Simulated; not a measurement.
# Bi2SbIO4: a short molecular-dynamics run

What does Bi2SbIO4 do over 30 steps of 0.5 fs under a Langevin thermostat at 300 K? The cell is an element-swapped structure of 8 atoms, taken as it stands, without a relaxation.

Method: DFT PBE, plane waves, PAW, scalar-relativistic, no spin polarisation.

## (1) Starting point

The cell holds 8 atoms (Bi2IO4Sb): a = 3.871 Å, b = 3.871 Å, c = 9.543 Å, α = 90.00°, β = 90.00°, γ = 90.00°.

Structure file:

```cif
data_structure
_symmetry_space_group_name_H-M 'P 1'
_symmetry_Int_Tables_number 1
_cell_length_a 3.8707
_cell_length_b 3.8707
_cell_length_c 9.5427
_cell_angle_alpha 90.000
_cell_angle_beta 90.000
_cell_angle_gamma 90.000
_cell_volume 142.97
loop_
_atom_site_label
_atom_site_type_symbol
_atom_site_fract_x
_atom_site_fract_y
_atom_site_fract_z
_atom_site_occupancy
Bi1 Bi 0.50000 0.50000 0.74280 1
Bi2 Bi 0.50000 0.50000 0.25720 1
I1 I 0.00000 0.00000 0.50000 1
O1 O 0.50000 0.00000 0.86000 1
O2 O 0.00000 0.50000 0.86000 1
O3 O 0.50000 0.00000 0.14000 1
O4 O 0.00000 0.50000 0.14000 1
Sb1 Sb 0.00000 0.00000 0.00000 1
```

## (2) Molecular dynamics

Contents of input.yaml:

```yaml
crystal:
  lattice:
    - [3.870743, 0.0, 0.0]
    - [0.0, 3.870743, 0.0]
    - [0.0, 0.0, 9.542655]
  atoms:
    - { symbol: Bi, position: [0.5, 0.5, 0.7428] }
    - { symbol: Bi, position: [0.5, 0.5, 0.2572] }
    - { symbol: I, position: [0.0, 0.0, 0.5] }
    - { symbol: O, position: [0.5, 0.0, 0.86] }
    - { symbol: O, position: [0.0, 0.5, 0.86] }
    - { symbol: O, position: [0.5, 0.0, 0.14] }
    - { symbol: O, position: [0.0, 0.5, 0.14] }
    - { symbol: Sb, position: [0.0, 0.0, 0.0] }
kpoints:
  mp_grid: { grid: [4, 4, 2] }
magnetization:
  spin_polarized: false
scf:
  occupations: { method: fermi_dirac, width: 0.05 }
hamiltonian:
  pseudopotentials: { kind: paw }
  xc: pbe
basis:
  ecutwfc: 420
md:
  timestep: 0.5
  n_steps: 30
  ensemble: nvt_langevin
  temperature: 300.0
  initial_velocities: maxwell_boltzmann
  seed: 168909
```

Run with:

```
dft run input.yaml --threads 2 --pin off --max-ram 2560MiB --backend cpu --events-out ev --progress --plain --runs-dir out
```

Standard output:

```text
Warning: md: disabling space-group detection — thermal motion breaks the input geometry's symmetry, so no spatial operation reduces the k-mesh or symmetrises the density; time reversal is kept, so that k and −k are solved as one point where they differ and the mesh holds both, and exact exchange and, on two spinor components, a DFT+U term hold to it where the run has them: on two components no moment then forms, and a state that bears one, which a typed moment (crystal.atoms[].spin; refused beside efield: under a hybrid functional) reaches, can lie lower, under hf by electronvolts; crystal.symmetry.detect: false (a key that needs symmetry detection or time reversal refuses this as the deck is read) with time_reversal: false beside it drops time reversal too
Warning: RAYON_NUM_THREADS=2 ignored (pool sized by the plan → 2); use --threads N
Engine: dft, aarch64-unknown-linux-gnu
Pseudopotentials: kind: paw
Pseudopotential: Bi, paw, valence charge 15, recommended cutoff 420 eV (normal), Bi.paw
Pseudopotential: I, paw, valence charge 17, recommended cutoff 420 eV (normal), I.paw
Pseudopotential: O, paw, valence charge 6, recommended cutoff 420 eV (normal), O.paw
Pseudopotential: Sb, paw, valence charge 15, recommended cutoff 420 eV (normal), Sb.paw
Functional definition: PBE
  parameter kappa = 0.804
  parameter beta = 0.06672455060314922
  exchange = pbe_x(kappa = kappa, mu = beta*pi^2/3)
  correlation = pbe_c(beta = beta)
Crystal: 8 atoms, lattice volume = 142.974 Å³
Basis set: ecut = 420 eV, 2815 PW (Γ), exchange–correlation on 54×54×128 points (8 copies of the dense FFT grid, shifted against one another)
Bands: 52, of which v1, the nominal top of the filled ones, is band 43 counted from 1 (42 counted from 0)
Symmetry: 1 space group operations
k-points: 20 of 32 (time reversal used)
Non-local potential: Bi, projectors of the file, l = 0: 2, l = 1: 2, l = 2: 2, l = 3: 2
Non-local potential: I, projectors of the file, l = 0: 2, l = 1: 2, l = 2: 2, l = 3: 2
Non-local potential: O, projectors of the file, l = 0: 2, l = 1: 2, l = 2: 1
Non-local potential: Sb, projectors of the file, l = 0: 2, l = 1: 2, l = 2: 2, l = 3: 2
PAW form: soft (Blöchl's): semilocal exchange-correlation on the pseudo side does not see the compensation charge
PAW one-centre angular grid: Bi, 590 points (default); XC on 64 Gauss nodes
PAW one-centre angular grid: I, 590 points (default); XC on 64 Gauss nodes
PAW one-centre angular grid: O, 110 points (default); XC on 64 Gauss nodes
PAW one-centre angular grid: Sb, 590 points (default); XC on 64 Gauss nodes
Initial density: superposition of atomic densities (neutral atoms: chi_scale 0, normalization atom), corrected by the library's trained network
Initial wavefunctions: pseudopotential atomic-orbital guess
Functional: x = pbe(κ = 0.804, μ = 0.2195149727645171), c = pbe(β = 0.06672455060314922)
SCF iter   1: F=—  HF=-41058.169021 eV  |F-HF|=—  |Δ(HF+E_count)|=         —  Δρ=2.79e-3  dr2=2.40e-2  ethr=1.77e-3  ⟨swp⟩=7.0  Hψ=4328  notcnv=0  defer=3
preconditioner: auto → Resta (q_TF=auto, 2.507 Å⁻¹)  ε∞=3.4  [insulator: Δε(μ)=0.369 eV  Ē_g=16.157 eV  σ=0.050 eV  W_gap=0.94  n_scr=38 (ndim 8)  ℏωp=25.2 eV  f_vac=0.021  D(μ)=0.11/eV (n_scr^D=0)  ε∞_Penn≈3.4]
SCF iter   2: F=—  HF=-41058.164845 eV  |F-HF|=—  |Δ(HF+E_count)|=   4.18e-3  Δρ=1.94e-3  dr2=3.46e-3  ethr=2.79e-5  ⟨swp⟩=2.0  Hψ=2076  notcnv=0  defer=43
SCF iter   3: F=—  HF=-41058.164674 eV  |F-HF|=—  |Δ(HF+E_count)|=   1.71e-4  Δρ=8.92e-4  dr2=1.09e-3  ethr=4.03e-6  ⟨swp⟩=2.0  Hψ=1413  notcnv=0  defer=43
SCF iter   4: F=—  HF=-41058.164746 eV  |F-HF|=—  |Δ(HF+E_count)|=   7.19e-5  Δρ=2.27e-4  dr2=1.15e-4  ethr=1.26e-6  ⟨swp⟩=2.0  Hψ=1305  notcnv=0  defer=43
SCF iter   5: F=—  HF=-41058.164761 eV  |F-HF|=—  |Δ(HF+E_count)|=   1.50e-5  Δρ=7.34e-5  dr2=1.15e-5  ethr=1.34e-7  ⟨swp⟩=2.0  Hψ=1687  notcnv=0  defer=43
SCF iter   6: F=—  HF=-41058.164748 eV  |F-HF|=—  |Δ(HF+E_count)|=   1.32e-5  Δρ=2.70e-5  dr2=1.21e-6  ethr=1.33e-8  ⟨swp⟩=2.0  Hψ=1568  notcnv=0  defer=43
SCF iter   7: F=—  HF=-41058.164745 eV  |F-HF|=—  |Δ(HF+E_count)|=   2.34e-6  Δρ=1.06e-5  dr2=1.71e-7  ethr=1.40e-9  ⟨swp⟩=2.0  Hψ=1460  notcnv=0  defer=43
SCF iter   8: F=—  HF=-41058.164745 eV  |F-HF|=—  |Δ(HF+E_count)|=   1.27e-7  Δρ=1.18e-5  dr2=1.98e-7  ethr=1.99e-10  ⟨swp⟩=2.0  Hψ=1474  notcnv=0  defer=43
SCF iter   9: F=-41058.164745 eV  HF=-41058.164745 eV  |F-HF|=4.98e-9  |Δ(HF+E_count)|=   2.38e-8  Δρ=1.60e-6  dr2=3.45e-9  ethr=9.30e-12  ⟨swp⟩=4.0  Hψ=4284  notcnv=0
SCF 1 converged in 9 iterations: F = -41058.164745 eV  dr2 = 3.45e-9
md step     0: t =     0.00 fs  T =   262.5 K  F+E_penalty+E_count = -41058.16474544 eV  E_kin = 0.271446 eV  (9 SCF iters)
[... 12 lines left out ...]
md step     1: t =     0.50 fs  T =   236.3 K  F+E_penalty+E_count = -41058.16259554 eV  E_kin = 0.244367 eV  (7 SCF iters)
[... 10 lines left out ...]
md step     2: t =     1.00 fs  T =   224.8 K  F+E_penalty+E_count = -41058.16035966 eV  E_kin = 0.232468 eV  (7 SCF iters)
[... 1 line left out ...]
md step     3: t =     1.50 fs  T =   207.0 K  F+E_penalty+E_count = -41058.15791457 eV  E_kin = 0.214038 eV  (7 SCF iters)
md step     4: t =     2.00 fs  T =   199.3 K  F+E_penalty+E_count = -41058.15551251 eV  E_kin = 0.206117 eV  (7 SCF iters)
md step     5: t =     2.50 fs  T =   207.2 K  F+E_penalty+E_count = -41058.15307646 eV  E_kin = 0.214284 eV  (4 SCF iters)
md step     6: t =     3.00 fs  T =   198.7 K  F+E_penalty+E_count = -41058.15064513 eV  E_kin = 0.205490 eV  (4 SCF iters)
md step     7: t =     3.50 fs  T =   190.4 K  F+E_penalty+E_count = -41058.14831854 eV  E_kin = 0.196923 eV  (4 SCF iters)
md step     8: t =     4.00 fs  T =   200.0 K  F+E_penalty+E_count = -41058.14620782 eV  E_kin = 0.206809 eV  (4 SCF iters)
md step     9: t =     4.50 fs  T =   180.3 K  F+E_penalty+E_count = -41058.14428308 eV  E_kin = 0.186464 eV  (4 SCF iters)
md step    10: t =     5.00 fs  T =   169.5 K  F+E_penalty+E_count = -41058.14234984 eV  E_kin = 0.175326 eV  (6 SCF iters)
md step    11: t =     5.50 fs  T =   180.4 K  F+E_penalty+E_count = -41058.14070482 eV  E_kin = 0.186591 eV  (4 SCF iters)
md step    12: t =     6.00 fs  T =   175.7 K  F+E_penalty+E_count = -41058.13930937 eV  E_kin = 0.181649 eV  (4 SCF iters)
md step    13: t =     6.50 fs  T =   177.0 K  F+E_penalty+E_count = -41058.13798388 eV  E_kin = 0.183082 eV  (3 SCF iters)
md step    14: t =     7.00 fs  T =   193.7 K  F+E_penalty+E_count = -41058.13648940 eV  E_kin = 0.200317 eV  (4 SCF iters)
md step    15: t =     7.50 fs  T =   196.7 K  F+E_penalty+E_count = -41058.13477042 eV  E_kin = 0.203360 eV  (4 SCF iters)
md step    16: t =     8.00 fs  T =   191.4 K  F+E_penalty+E_count = -41058.13336533 eV  E_kin = 0.197874 eV  (4 SCF iters)
md step    17: t =     8.50 fs  T =   180.8 K  F+E_penalty+E_count = -41058.13210980 eV  E_kin = 0.186970 eV  (3 SCF iters)
md step    18: t =     9.00 fs  T =   185.6 K  F+E_penalty+E_count = -41058.13100246 eV  E_kin = 0.191898 eV  (4 SCF iters)
md step    19: t =     9.50 fs  T =   204.5 K  F+E_penalty+E_count = -41058.13031253 eV  E_kin = 0.211489 eV  (4 SCF iters)
md step    20: t =    10.00 fs  T =   199.5 K  F+E_penalty+E_count = -41058.12958519 eV  E_kin = 0.206254 eV  (7 SCF iters)
md step    21: t =    10.50 fs  T =   207.3 K  F+E_penalty+E_count = -41058.12908452 eV  E_kin = 0.214320 eV  (4 SCF iters)
md step    22: t =    11.00 fs  T =   210.3 K  F+E_penalty+E_count = -41058.12886324 eV  E_kin = 0.217504 eV  (4 SCF iters)
md step    23: t =    11.50 fs  T =   215.2 K  F+E_penalty+E_count = -41058.12833950 eV  E_kin = 0.222513 eV  (4 SCF iters)
md step    24: t =    12.00 fs  T =   208.0 K  F+E_penalty+E_count = -41058.12769249 eV  E_kin = 0.215040 eV  (3 SCF iters)
md step    25: t =    12.50 fs  T =   211.1 K  F+E_penalty+E_count = -41058.12716742 eV  E_kin = 0.218289 eV  (4 SCF iters)
md step    26: t =    13.00 fs  T =   215.4 K  F+E_penalty+E_count = -41058.12676440 eV  E_kin = 0.222727 eV  (4 SCF iters)
md step    27: t =    13.50 fs  T =   207.8 K  F+E_penalty+E_count = -41058.12628388 eV  E_kin = 0.214901 eV  (4 SCF iters)
md step    28: t =    14.00 fs  T =   200.8 K  F+E_penalty+E_count = -41058.12580345 eV  E_kin = 0.207627 eV  (4 SCF iters)
md step    29: t =    14.50 fs  T =   199.9 K  F+E_penalty+E_count = -41058.12552053 eV  E_kin = 0.206752 eV  (3 SCF iters)
[... 9 lines left out ...]
md step    30: t =    15.00 fs  T =   208.7 K  F+E_penalty+E_count = -41058.12503025 eV  E_kin = 0.215836 eV  (6 SCF iters)
SCF converged after 6 iterations
Free energy (F): -41058.125030 eV
Harris-Foulkes:  -41058.125030 eV  (|F-HF|=3.13e-10)
Internal energy: -41058.124375 eV  (E = F + TS)
E sigma→0 (E₀):  -41058.124703 eV
Entropy (-TS):   -0.000655 eV (-0.082 meV/atom)
Fermi energy:    11.302950 eV
--- Per-component energies (eV) ---
  E_band       = -597.524375
  E_kinetic    = 1707.679574
  E_local      = -7850.937453  (includes V_loc(G=0)·N_el)
  E_nonlocal   = 1592.022174
  E_hartree    = 3236.119881
  E_xc         = -869.207143
  E_vxc        = -896.144950  (∫ρ·V_xc dr)
  E_paw        = -31348.276017  (= ΣΔE_a)
  E_vpaw       = -1622.393629  (= ΣTr[D̂ρ^β])
  E_aug_tail   = 0.008752  (compensation charges beyond the density's cutoff)
  E_ewald      = -7525.534142
  E_smearing   = -0.000655  (= −TS)
  E_closure    = 0.000000  (closes the sum)
  Σ components = -41058.125030   (vs F -41058.125030, Δ=0.00e0)
--- Forces (eV/Å), atoms counted from 1 ---
  atom   1  Bi     0.15840231    -0.07947966    -1.33622459
  atom   2  Bi     0.16338294    -0.18158133     0.77343413
  atom   3  I      0.04306781    -0.04692504    -0.03552428
  atom   4  O     -0.16837850     0.01879450    -0.48866348
  atom   5  O     -0.28524077     0.20042973    -0.07590552
  atom   6  O      0.36411140     0.45158665     0.11875295
  atom   7  O     -0.47475100    -0.32455215     0.59752154
  atom   8  Sb     0.19941002    -0.03828121     0.44661757
  max |Σ_I F_I| component: 8.51e-6 eV/Å
--- MD trajectory: 30 steps, t = 0.0 → 15.0 fs ---
  final state: T = 208.7 K   F+E_penalty+E_count = -41058.12503025 eV   E_kin = 0.215836 eV
```

Wall time 2.1 min (2 threads of an Arm CPU, shared host); peak memory 0.51 GiB.

## (3) What the atoms did

The trajectory, every 2 steps (energies from step 0); msd is the mean square displacement from the start, the centre of mass held:

```csv
time (fs),T (K),potential energy change (meV/atom),msd O (Å²),msd Sb (Å²),msd I (Å²),msd Bi (Å²)
0.0,262,0.0,0.000,0.000,0.000,0.000
1.0,225,0.5,0.000,0.000,0.000,0.000
2.0,199,1.2,0.000,0.000,0.000,0.000
3.0,199,1.8,0.000,0.000,0.000,0.000
4.0,200,2.3,0.000,0.000,0.000,0.000
5.0,170,2.8,0.001,0.000,0.000,0.000
6.0,176,3.2,0.001,0.000,0.000,0.000
7.0,194,3.5,0.001,0.000,0.000,0.000
8.0,191,3.9,0.002,0.001,0.000,0.000
9.0,186,4.2,0.002,0.001,0.000,0.000
10.0,199,4.4,0.002,0.001,0.000,0.000
11.0,210,4.5,0.003,0.001,0.000,0.000
12.0,208,4.6,0.003,0.001,0.000,0.000
13.0,215,4.7,0.004,0.001,0.000,0.000
14.0,201,4.9,0.005,0.001,0.001,0.000
15.0,209,5.0,0.005,0.002,0.001,0.000
```

time (fs), T (K) and a bar:
```
      0.0        262 ##############################
      0.5        236 ######################
      1.5        207 ############
      2.0        199 ##########
      2.5        207 ############
      3.5        190 #######
      4.0        200 ##########
      4.5        180 ###
      5.0        170 
      6.0        176 ##
      6.5        177 ##
      7.0        194 ########
      8.0        191 #######
      8.5        181 ####
      9.0        186 #####
     10.0        199 ##########
     10.5        207 ############
     11.0        210 #############
     11.5        215 ###############
     12.5        211 #############
     13.0        215 ###############
     13.5        208 ############
     14.5        200 ##########
     15.0        209 #############
```

## (4) Snapshots as a file

Positions (Å) and forces (eV/Å):

```xyz
8
Lattice="3.871 0.000 0.000 0.000 3.871 0.000 0.000 0.000 9.543" Properties=species:S:1:pos:R:3:forces:R:3 pbc="T T T" time_fs=2.0 T=199 dE=0.0092
Bi    1.936    1.937    7.092    0.022    0.001   -0.486
Bi    1.936    1.934    2.452    0.028   -0.035    0.412
I     0.000    0.000    4.773    0.008   -0.005    0.007
O     1.942    0.001    8.212   -0.020   -0.027   -0.791
O     0.008    1.926    8.205   -0.041    0.056   -0.764
O     1.932   -0.010    1.340    0.057    0.091    0.726
O     0.008    1.937    1.328   -0.083   -0.069    0.804
Sb   -0.004    0.003   -0.005    0.029   -0.011    0.092
8
Lattice="3.871 0.000 0.000 0.000 3.871 0.000 0.000 0.000 9.543" Properties=species:S:1:pos:R:3:forces:R:3 pbc="T T T" time_fs=4.0 T=200 dE=0.0185
Bi    1.937    1.938    7.094    0.035    0.002   -0.560
Bi    1.935    1.932    2.451    0.058   -0.063    0.418
I     0.000    0.001    4.775    0.015   -0.011    0.013
O     1.947    0.003    8.215   -0.049   -0.052   -0.801
O     0.014    1.918    8.202   -0.068    0.106   -0.744
O     1.926   -0.019    1.346    0.121    0.168    0.668
O     0.016    1.939    1.321   -0.170   -0.130    0.830
Sb   -0.007    0.005   -0.010    0.057   -0.019    0.177
8
Lattice="3.871 0.000 0.000 0.000 3.871 0.000 0.000 0.000 9.543" Properties=species:S:1:pos:R:3:forces:R:3 pbc="T T T" time_fs=5.5 T=180 dE=0.0240
Bi    1.938    1.938    7.096    0.051    0.008   -0.628
Bi    1.934    1.931    2.450    0.083   -0.080    0.431
I     0.001    0.003    4.777    0.021   -0.015    0.013
O     1.953    0.004    8.217   -0.072   -0.076   -0.793
O     0.019    1.912    8.197   -0.092    0.143   -0.707
O     1.923   -0.024    1.351    0.165    0.218    0.618
O     0.023    1.941    1.317   -0.233   -0.175    0.836
Sb   -0.009    0.007   -0.013    0.077   -0.023    0.229
8
Lattice="3.871 0.000 0.000 0.000 3.871 0.000 0.000 0.000 9.543" Properties=species:S:1:pos:R:3:forces:R:3 pbc="T T T" time_fs=7.5 T=197 dE=0.0300
Bi    1.940    1.940    7.098    0.072    0.009   -0.734
Bi    1.932    1.930    2.449    0.109   -0.103    0.459
I     0.001    0.005    4.780    0.027   -0.021    0.008
O     1.960    0.006    8.217   -0.101   -0.098   -0.765
O     0.025    1.905    8.189   -0.124    0.189   -0.633
O     1.919   -0.030    1.358    0.215    0.289    0.541
O     0.028    1.945    1.311   -0.298   -0.237    0.835
Sb   -0.011    0.009   -0.017    0.101   -0.027    0.289
8
Lattice="3.871 0.000 0.000 0.000 3.871 0.000 0.000 0.000 9.543" Properties=species:S:1:pos:R:3:forces:R:3 pbc="T T T" time_fs=9.5 T=205 dE=0.0344
Bi    1.941    1.941    7.100    0.096   -0.003   -0.865
Bi    1.930    1.929    2.447    0.132   -0.125    0.504
I     0.001    0.007    4.784    0.033   -0.027   -0.003
O     1.966    0.004    8.217   -0.126   -0.092   -0.721
O     0.032    1.898    8.178   -0.166    0.212   -0.523
O     1.914   -0.035    1.364    0.266    0.344    0.458
O     0.033    1.947    1.307   -0.363   -0.278    0.811
Sb   -0.015    0.011   -0.022    0.129   -0.031    0.338
8
Lattice="3.871 0.000 0.000 0.000 3.871 0.000 0.000 0.000 9.543" Properties=species:S:1:pos:R:3:forces:R:3 pbc="T T T" time_fs=11.0 T=210 dE=0.0359
Bi    1.943    1.942    7.101    0.117   -0.016   -0.982
Bi    1.929    1.929    2.446    0.149   -0.145    0.568
I     0.001    0.008    4.787    0.036   -0.032   -0.011
O     1.969    0.001    8.215   -0.141   -0.072   -0.668
O     0.037    1.895    8.168   -0.204    0.213   -0.415
O     1.909   -0.037    1.372    0.302    0.381    0.370
O     0.036    1.947    1.305   -0.412   -0.294    0.769
Sb   -0.017    0.012   -0.025    0.152   -0.034    0.370
8
Lattice="3.871 0.000 0.000 0.000 3.871 0.000 0.000 0.000 9.543" Properties=species:S:1:pos:R:3:forces:R:3 pbc="T T T" time_fs=13.0 T=215 dE=0.0380
Bi    1.945    1.943    7.103    0.139   -0.046   -1.156
Bi    1.927    1.929    2.444    0.161   -0.168    0.668
I     0.002    0.009    4.791    0.041   -0.039   -0.023
O     1.972   -0.005    8.212   -0.155   -0.028   -0.583
O     0.043    1.889    8.154   -0.249    0.207   -0.253
O     1.902   -0.040    1.382    0.339    0.422    0.240
O     0.037    1.946    1.304   -0.456   -0.311    0.697
Sb   -0.020    0.014   -0.029    0.180   -0.037    0.410
8
Lattice="3.871 0.000 0.000 0.000 3.871 0.000 0.000 0.000 9.543" Properties=species:S:1:pos:R:3:forces:R:3 pbc="T T T" time_fs=15.0 T=209 dE=0.0397
Bi    1.948    1.945    7.104    0.158   -0.079   -1.336
Bi    1.927    1.928    2.442    0.163   -0.182    0.773
I     0.001    0.011    4.795    0.043   -0.047   -0.036
O     1.976   -0.012    8.208   -0.168    0.019   -0.489
O     0.048    1.884    8.138   -0.285    0.200   -0.076
O     1.897   -0.042    1.390    0.364    0.452    0.119
O     0.035    1.946    1.307   -0.475   -0.325    0.598
Sb   -0.022    0.015   -0.033    0.199   -0.038    0.447
```

## (5) Summary of results

```
                             quantity                                    value
                               length                       30 steps of 0.5 fs
     temperature, first and last step                            262 and 209 K
             temperature, second half            mean 203 K, from 181 to 215 K
        potential energy, second half               +4 meV/atom from the start
mean square displacement, second half  O 0.003, Sb 0.001, I 0.000, Bi 0.000 Å²
```

Against a set 300 K the second half averages 203 K with a spread of 10 K (in equilibrium 8 atoms would scatter by about 87 K, over a far longer run). The farthest move is 0.10 Å, and the mean nearest distance 2.2 Å: no atom has changed site so far. A run of 15 fs with 8 atoms shows the motion but fixes no equilibrium value.
